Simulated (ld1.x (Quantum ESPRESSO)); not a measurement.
# Pseudopotential generation for sulfur: ultrasoft, PBE

Do these settings give a usable potential? It is generated, then checked for transferability, scattering, ghosts and hardness.

Program: ld1.x (Quantum ESPRESSO) 7.5. Reference atom: PBE, scalar-relativistic, spherical and spin-unpolarised. All values are calculated.

## Step 1: The design

The settings as typed:

| Item | Value |
| --- | --- |
| element | sulfur (S, Z = 16) |
| type | ultrasoft |
| frozen core | [He] |
| valence charge | 14 |
| reference configuration | 2s2 2p6 3s2 3p4 |
| partial waves | 2s (bound): rcut 0.70, rcutus 0.85 bohr; 3s (bound): rcut 0.70, rcutus 0.85 bohr; 2p (bound): rcut 0.65, rcutus 0.90 bohr; 3p (bound): rcut 0.65, rcutus 0.90 bohr; 3d channel at 0.3 Ry: rcut 0.75, rcutus 0.85 bohr; 3d channel at 1.45 Ry: rcut 0.75, rcutus 0.85 bohr |
| local potential | all-electron potential smoothed inside 0.70 bohr (lloc = -1) |
| core correction | not asked for |
| augmentation charge | PSQ, radius 0.60 bohr |

## Step 2: The generation run

S.in reads:

```
 &input
   title='S', zed=16., rel=1, dft='PBE', iswitch=3,
   config='[Ne] 3s2 3p4 3d-2',
   nld=3, rlderiv=1.00, eminld=-18.0, emaxld=5.0, deld=0.04
 /
 &inputp
   pseudotype=3, tm=.true., lloc=-1, rcloc=0.70,
   nlcc=.false.,
   which_augfun='PSQ', rmatch_augfun=0.60,
   file_pseudopw='S.UPF', file_wfcaegen='ae.wfc', file_wfcncgen='nc.wfc', file_beta='beta', file_chi='chi', file_wfcusgen='us.wfc'
 /
6
2S  1  0   2.00   0.00  0.70  0.85  0.0
3S  2  0   2.00   0.00  0.70  0.85  0.0
2P  2  1   6.00   0.00  0.65  0.90  0.0
3P  3  1   4.00   0.00  0.65  0.90  0.0
3D  3  2  -2.00   0.30  0.75  0.85  0.0
3D  3  2  -2.00   1.45  0.75  0.85  0.0
 &test
   configts(1)='2s2 2p6 3s2 3p4'
 /
```

Run with:

```bash
$ ld1.x < S.in > S.out
```

The output, S.out (without the banner and most projector matrices):

```text
     Program LD1 v.7.5
     --------------------------- All-electron run ----------------------------

     S
     scalar relativistic calculation

     atomic number is 16.00
     dft =PBE   lsd =0 sic =0 latt =0  beta=0.20 tr2=1.0E-14
     Exchange-correlation= PBE
                           (   1   4   3   4   0   0   0)
     mesh =1151 r(mesh) =  99.72449 a.u. xmin = -7.00 dx = 0.01250
     1 Ry =  13.60569312 eV, c = 137.03599908

     n l     nl                  e(Ry)          e(Ha)          e(eV)
     1 0     1S 1( 2.00)      -176.8331       -88.4165     -2405.9365
     2 0     2S 1( 2.00)       -15.5603        -7.7802      -211.7088
     2 1     2P 1( 6.00)       -11.5030        -5.7515      -156.5061
     3 0     3S 1( 2.00)        -1.2683        -0.6342       -17.2564
     3 1     3P 1( 4.00)        -0.5151        -0.2576        -7.0088

     final scf error:  6.2E-15 reached in  25 iterations

     Etot =    -798.093270 Ry,    -399.046635 Ha,  -10858.612115 eV

     Ekin =     801.127734 Ry,     400.563867 Ha,   10899.898095 eV
     Encl =   -1902.852675 Ry,    -951.426337 Ha,  -25889.629551 eV
     Eh   =     354.564312 Ry,     177.282156 Ha,    4824.093217 eV
     Exc  =     -50.932640 Ry,     -25.466320 Ha,    -692.973876 eV

     normalization and overlap integrals

     s(1S/1S) =  1.000000  <r> =   0.0969  <r2> =    0.0126  r(max) =   0.0633
     s(2S/2S) =  1.000000  <r> =   0.4790  <r2> =    0.2731  r(max) =   0.3877
     s(2P/2P) =  1.000000  <r> =   0.4425  <r2> =    0.2449  r(max) =   0.3254
     s(3S/3S) =  1.000000  <r> =   1.6944  <r2> =    3.3424  r(max) =   1.4048
     s(3P/3P) =  1.000000  <r> =   2.0716  <r2> =    5.1763  r(max) =   1.6119

     ------------------------ End of All-electron run ------------------------

     --------------------- Generating US pseudopotential ---------------------

      Generating local potential from pseudized AE potential:
      Matching radius rcloc =   0.7000

      Local pseudo, rcloc= 0.706 Estimated cut-off energy=    47.81 Ry
      Wfc-us  2S rcutus= 0.841  Estimated cut-off energy=    75.43 Ry
      Wfc-us  3S rcutus= 0.841  Estimated cut-off energy=   158.40 Ry
      Wfc-us  2P rcutus= 0.907  Estimated cut-off energy=   102.86 Ry
      Wfc-us  3P rcutus= 0.907  Estimated cut-off energy=   200.23 Ry
      Wfc-us  3D rcutus= 0.841  Estimated cut-off energy=   148.48 Ry
      Wfc-us  3D rcutus= 0.841  Estimated cut-off energy=   149.87 Ry

     Q pseudized with Bessel functions
     Expected ecutrho=     990.1899 due to l1=  2   l2=  2

     ------------------- End of pseudopotential generation -------------------

     [... the all-electron block is printed once more ...]


     Computing logarithmic derivative in   0.99619
     Computing logarithmic derivative in   0.99619
     Computing the partial wave expansion
     R is outside the sphere for l=    0 j= 0.00
     R is outside the sphere for l=    0 j= 0.00
     R is outside the sphere for l=    1 j= 0.00
     R is outside the sphere for l=    1 j= 0.00
     R is outside the sphere for l=    2 j= 0.00
     R is outside the sphere for l=    2 j= 0.00

     ---------------------- Testing the pseudopotential ----------------------

     S
     scalar relativistic calculation

     atomic number is 16.00   valence charge is 14.00
     dft =PBE   lsd =0 sic =0 latt =0  beta=0.20 tr2=1.0E-14
     mesh =1151 r(mesh) =  99.72449 xmin = -7.00 dx = 0.01250

     n l     nl             e AE (Ry)        e PS (Ry)    De AE-PS (Ry)
     1 0     2S   1( 2.00)      -15.56031      -15.55974       -0.00057
     2 1     2P   1( 6.00)      -11.50299      -11.50232       -0.00066
     2 0     3S   1( 2.00)       -1.26832       -1.26825       -0.00008
     3 1     3P   1( 4.00)       -0.51514       -0.51507       -0.00007

     eps = 9.3E-15  iter =  9

     Etot =    -798.093270 Ry,    -399.046635 Ha,  -10858.612115 eV
     Etotps =  -306.484059 Ry,    -153.242030 Ha,   -4169.928056 eV

     Ekin =     118.568180 Ry,      59.284090 Ha,    1613.202266 eV
     Encl =    -620.946411 Ry,    -310.473206 Ha,   -8448.406320 eV
     Ehrt =     210.687190 Ry,     105.343595 Ha,    2866.545247 eV
     Ecxc =     -29.732353 Ry,     -14.866177 Ha,    -404.529271 eV
     Epseu=      14.939336 Ry,       7.469668 Ha,     203.260022 eV

     ---------------------- End of pseudopotential test ----------------------
```

Run time: 1.6 s. Hardware: 1 thread of Neoverse-V1, shared host. (Generation and the later configuration tests together.)

Partial waves on a coarse radial grid (AE all-electron, PS pseudo):

```
r (bohr)    2s AE   2s PS    3s AE    3s PS
   0.045  -0.7027  0.2601  -0.2176   0.2119
   0.090  -0.4721  0.5105  -0.1403   0.4075
   0.135   0.0348  0.7420   0.0235   0.5721
   0.180   0.5442  0.9466   0.1837   0.6946
   0.225   0.9547  1.1178   0.3053   0.7679
   0.270   1.2424  1.2511   0.3788   0.7901
   0.315   1.4157  1.3440   0.4065   0.7637
   0.360   1.4953  1.3963   0.3956   0.6954
   0.405   1.5036  1.4096   0.3544   0.5947
   0.450   1.4614  1.3879   0.2911   0.4727
   0.495   1.3852  1.3361   0.2125   0.3399
   0.540   1.2882  1.2606   0.1245   0.2060
   0.585   1.1804  1.1682   0.0318   0.0779
   0.630   1.0688  1.0655  -0.0620  -0.0400
   0.675   0.9584  0.9588  -0.1541  -0.1460
   0.720   0.8525  0.8536  -0.2426  -0.2407
   0.765   0.7533  0.7538  -0.3260  -0.3259
   0.810   0.6618  0.6618  -0.4033  -0.4034
   0.855   0.5786  0.5786  -0.4741  -0.4741
   0.900   0.5038  0.5038  -0.5381  -0.5381
   0.945   0.4371  0.4371  -0.5952  -0.5952
   0.990   0.3782  0.3782  -0.6457  -0.6457
   1.035   0.3264  0.3264  -0.6897  -0.6897
   1.080   0.2811  0.2811  -0.7274  -0.7274
   1.125   0.2416  0.2416  -0.7590  -0.7590
   1.170   0.2072  0.2072  -0.7849  -0.7849
```

## Step 3: Transferability test

S.test.in reads:

```
 &input
   title='S', zed=16., rel=1, dft='PBE', iswitch=2,
   config='[Ne] 3s2 3p4 3d-2'
 /
 &test
   file_pseudo='S.UPF', nconf=8,
   configts(1)='2s2 2p6 3s2 3p4',
   configts(2)='2s2 2p6 3s2 3p3',
   configts(3)='2s2 2p6 3s2 3p2',
   configts(4)='2s2 2p6 3s2 3p1',
   configts(5)='2s1 2p6 3s2 3p4',
   configts(6)='2s2 2p6 3s2 3p4.3',
   configts(7)='2s2 2p5 3s2 3p4',
   configts(8)='2s2 2p6 3s2 3p0'
 /
```

Run with:

```bash
$ ld1.x < S.test.in > S.test.out
```

S.test.out, the pseudopotential blocks:

```text
     ---------------------- Testing the pseudopotential ----------------------

     S
     scalar relativistic calculation

     atomic number is 16.00   valence charge is 14.00
     dft =PBE   lsd =0 sic =0 latt =0  beta=0.20 tr2=1.0E-14
     mesh =1151 r(mesh) =  99.72449 xmin = -7.00 dx = 0.01250

     n l     nl             e AE (Ry)        e PS (Ry)    De AE-PS (Ry)
     1 0     2S   1( 2.00)      -15.56031      -15.55974       -0.00057
     2 1     2P   1( 6.00)      -11.50299      -11.50232       -0.00066
     2 0     3S   1( 2.00)       -1.26832       -1.26825       -0.00008
     3 1     3P   1( 4.00)       -0.51514       -0.51507       -0.00007

     eps = 9.3E-15  iter =  9

     Etot =    -798.093271 Ry,    -399.046635 Ha,  -10858.612127 eV
     Etotps =  -306.484059 Ry,    -153.242030 Ha,   -4169.928056 eV

     Ekin =     118.568180 Ry,      59.284090 Ha,    1613.202266 eV
     Encl =    -620.946411 Ry,    -310.473206 Ha,   -8448.406320 eV
     Ehrt =     210.687190 Ry,     105.343595 Ha,    2866.545247 eV
     Ecxc =     -29.732353 Ry,     -14.866177 Ha,    -404.529271 eV
     Epseu=      14.939336 Ry,       7.469668 Ha,     203.260022 eV

     ---------------------- End of pseudopotential test ----------------------

     ---------------------- Testing the pseudopotential ----------------------

     S
     scalar relativistic calculation

     atomic number is 16.00   valence charge is 14.00
     dft =PBE   lsd =0 sic =0 latt =0  beta=0.20 tr2=1.0E-14
     mesh =1151 r(mesh) =  99.72449 xmin = -7.00 dx = 0.01250

     n l     nl             e AE (Ry)        e PS (Ry)    De AE-PS (Ry)
     1 0     2S   1( 2.00)      -16.42324      -16.42092       -0.00232
     2 1     2P   1( 6.00)      -12.36778      -12.36657       -0.00121
     2 0     3S   1( 2.00)       -2.03078       -2.03085        0.00008
     3 1     3P   1( 3.00)       -1.23448       -1.23480        0.00032

     eps = 4.7E-15  iter =  9

     Etot =    -797.228269 Ry,    -398.614134 Ha,  -10846.843171 eV
     Etotps =  -305.618954 Ry,    -152.809477 Ha,   -4158.157698 eV
     dEtot_ae =       0.865002 Ry
     dEtot_ps =       0.865105 Ry,   Delta E=      -0.000103 Ry

     Ekin =     115.357652 Ry,      57.678826 Ha,    1569.520806 eV
     Encl =    -608.762959 Ry,    -304.381479 Ha,   -8282.642000 eV
     Ehrt =     199.548135 Ry,      99.774068 Ha,    2714.990693 eV
     Ecxc =     -29.086599 Ry,     -14.543299 Ha,    -395.743336 eV
     Epseu=      17.324817 Ry,       8.662408 Ha,     235.716139 eV

     ---------------------- End of pseudopotential test ----------------------

     ---------------------- Testing the pseudopotential ----------------------

     S
     scalar relativistic calculation

     atomic number is 16.00   valence charge is 14.00
     dft =PBE   lsd =0 sic =0 latt =0  beta=0.20 tr2=1.0E-14
     mesh =1151 r(mesh) =  99.72449 xmin = -7.00 dx = 0.01250

     n l     nl             e AE (Ry)        e PS (Ry)    De AE-PS (Ry)
     1 0     2S   1( 2.00)      -17.45127      -17.44802       -0.00326
     2 1     2P   1( 6.00)      -13.39944      -13.40052        0.00108
     2 0     3S   1( 2.00)       -2.89551       -2.89728        0.00177
     3 1     3P   1( 2.00)       -2.05644       -2.05922        0.00278

     eps = 3.6E-15  iter =  9

     Etot =    -795.590456 Ry,    -397.795228 Ha,  -10824.559602 eV
     Etotps =  -303.979769 Ry,    -151.989885 Ha,   -4135.855455 eV
     dEtot_ae =       2.502814 Ry
     dEtot_ps =       2.504290 Ry,   Delta E=      -0.001475 Ry

     Ekin =     109.128169 Ry,      54.564085 Ha,    1484.764382 eV
     Encl =    -594.103960 Ry,    -297.051980 Ha,   -8083.196164 eV
     Ehrt =     187.269932 Ry,      93.634966 Ha,    2547.937225 eV
     Ecxc =     -28.319389 Ry,     -14.159695 Ha,    -385.304919 eV
     Epseu=      22.045479 Ry,      11.022739 Ha,     299.944021 eV

     ---------------------- End of pseudopotential test ----------------------

     ---------------------- Testing the pseudopotential ----------------------

     S
     scalar relativistic calculation

     atomic number is 16.00   valence charge is 14.00
     dft =PBE   lsd =0 sic =0 latt =0  beta=0.20 tr2=1.0E-14
     mesh =1151 r(mesh) =  99.72449 xmin = -7.00 dx = 0.01250

     n l     nl             e AE (Ry)        e PS (Ry)    De AE-PS (Ry)
     1 0     2S   1( 2.00)      -18.62360      -18.62488        0.00128
     2 1     2P   1( 6.00)      -14.57744      -14.58936        0.01192  !
     2 0     3S   1( 2.00)       -3.83970       -3.84753        0.00783  !
     3 1     3P   1( 1.00)       -2.96012       -2.97098        0.01086  !

     eps = 5.4E-15  iter = 11

     Etot =    -793.088429 Ry,    -396.544214 Ha,  -10790.517782 eV
     Etotps =  -301.471465 Ry,    -150.735733 Ha,   -4101.728243 eV
     dEtot_ae =       5.004842 Ry
     dEtot_ps =       5.012594 Ry,   Delta E=      -0.007752 Ry

     Ekin =      98.834299 Ry,      49.417149 Ha,    1344.709137 eV
     Encl =    -577.146849 Ry,    -288.573425 Ha,   -7852.482916 eV
     Ehrt =     174.259477 Ry,      87.129739 Ha,    2370.920968 eV
     Ecxc =     -27.462827 Ry,     -13.731413 Ha,    -373.650794 eV
     Epseu=      30.044435 Ry,      15.022217 Ha,     408.775362 eV

     ---------------------- End of pseudopotential test ----------------------
```

4 tests gave no usable energy difference (2s1 2p6 3s2 3p4; 2s2 2p6 3s2 3p4.3; 2s2 2p5 3s2 3p4; 2s2 2p6 3s2 3p0); the test run stopped with "negative rho".

Excitation and ionisation energies from 2s2 2p6 3s2 3p4, with the error of the potential.

```csv
valence configuration,charge,ΔE all-electron (eV),error AE − PS (meV)
2s2 2p6 3s2 3p3,+1,11.769,-1.4
2s2 2p6 3s2 3p2,+2,34.053,-20
2s2 2p6 3s2 3p1,+3,68.094,-105
```

## Step 4: Logarithmic derivatives

Taken from the files of the generation run. The phase is arctan(r·u′/u) with u = r·R, unwrapped, with energies in Ry. A pole is an energy at which the radial function vanishes at the test radius. The pseudo phase is shifted by a multiple of π to meet the all-electron one at the reference energy. Levels narrower than the energy grid can be missing from the poles. Left out: s, where the overlap operator is not positive , so their phases aren't trusted. The last column is the largest difference on the grid between −1 and +1 Ry.

| channel | radius (bohr) | reference (Ry) | poles AE | poles PS | window around the reference with phases within 0.05 rad (Ry) | largest difference near zero (rad) |
| --- | --- | --- | --- | --- | --- | --- |
| p | 1.00 | -0.52 | -10.63 | -10.63 | the whole range | 0.000 |
| d | 1.00 | 0.30 | none | none | the whole range | 0.000 |

Phases (rad) along the scan:

```csv
E (Ry),p AE,p PS,d AE,d PS
-18.00,1.271,1.269,1.338,1.338
-17.04,1.251,1.248,1.332,1.332
-16.08,1.223,1.220,1.326,1.326
-15.12,1.181,1.178,1.319,1.318
-14.16,1.107,1.103,1.311,1.311
-13.20,0.923,0.918,1.302,1.302
-12.24,-0.015,-0.020,1.293,1.292
-11.28,-1.371,-1.370,1.282,1.282
-10.32,-1.622,-1.622,1.270,1.270
-9.36,-1.715,-1.716,1.257,1.257
-8.40,-1.769,-1.770,1.242,1.242
-7.44,-1.808,-1.810,1.225,1.225
-6.48,-1.842,-1.843,1.206,1.206
-5.52,-1.874,-1.875,1.183,1.182
-4.56,-1.906,-1.907,1.155,1.155
-3.60,-1.942,-1.942,1.122,1.122
-2.64,-1.981,-1.982,1.081,1.080
-1.68,-2.028,-2.028,1.028,1.028
-0.72,-2.085,-2.085,0.960,0.960
0.24,-2.157,-2.157,0.868,0.868
1.20,-2.251,-2.252,0.739,0.739
2.16,-2.377,-2.381,0.551,0.551
3.12,-2.553,-2.563,0.280,0.279
4.08,-2.795,-2.819,-0.079,-0.081
```

## Step 5: Plane-wave convergence, by spherical Bessel functions

A separate test, outside the generator: the pseudo-atom's Hamiltonian at the reference potential is diagonalised in spherical Bessel functions j_l(qr) that vanish at 20 bohr, with q² up to the cutoff.

No cutoffs are read. The overlap operator is not positive in s (lowest eigenvalue -0.051), so the test is not defined there. The ghost test is not conclusive.

## Step 6: What came out

| quantity | value |
| --- | --- |
| cutoffs | not determined |
| bound ghosts | not determined |
| largest test error (AE − PS) | -105 meV, for 2s2 2p6 3s2 3p1 (4 tests unsolved) |
| largest phase difference near zero energy, channels read | 0.000 rad |
| lowest eigenvalue of the overlap (Bessel basis) | -0.051 (s) |
| density cutoff estimated by the generator | 990 Ry |

What this shows: The overlap operator is not positive definite in s, so a plane-wave run would break down once the basis is large enough. By total energies transferability is fair for so large an energy: the largest error is 105 meV on 68.1 eV, for 2s2 2p6 3s2 3p1. That test lies far up in energy; among those under 40 eV, nearer to bonding, the largest error is 20 meV. The test run broke off, so later configurations gave nothing; the verdict rests on few tests. No cutoffs are read. Ghosts could not be judged. Near zero energy the phases of the channels with partial waves that could be evaluated agree within 0.001 rad. These are tests on the free atom; a crystal test is still owed.
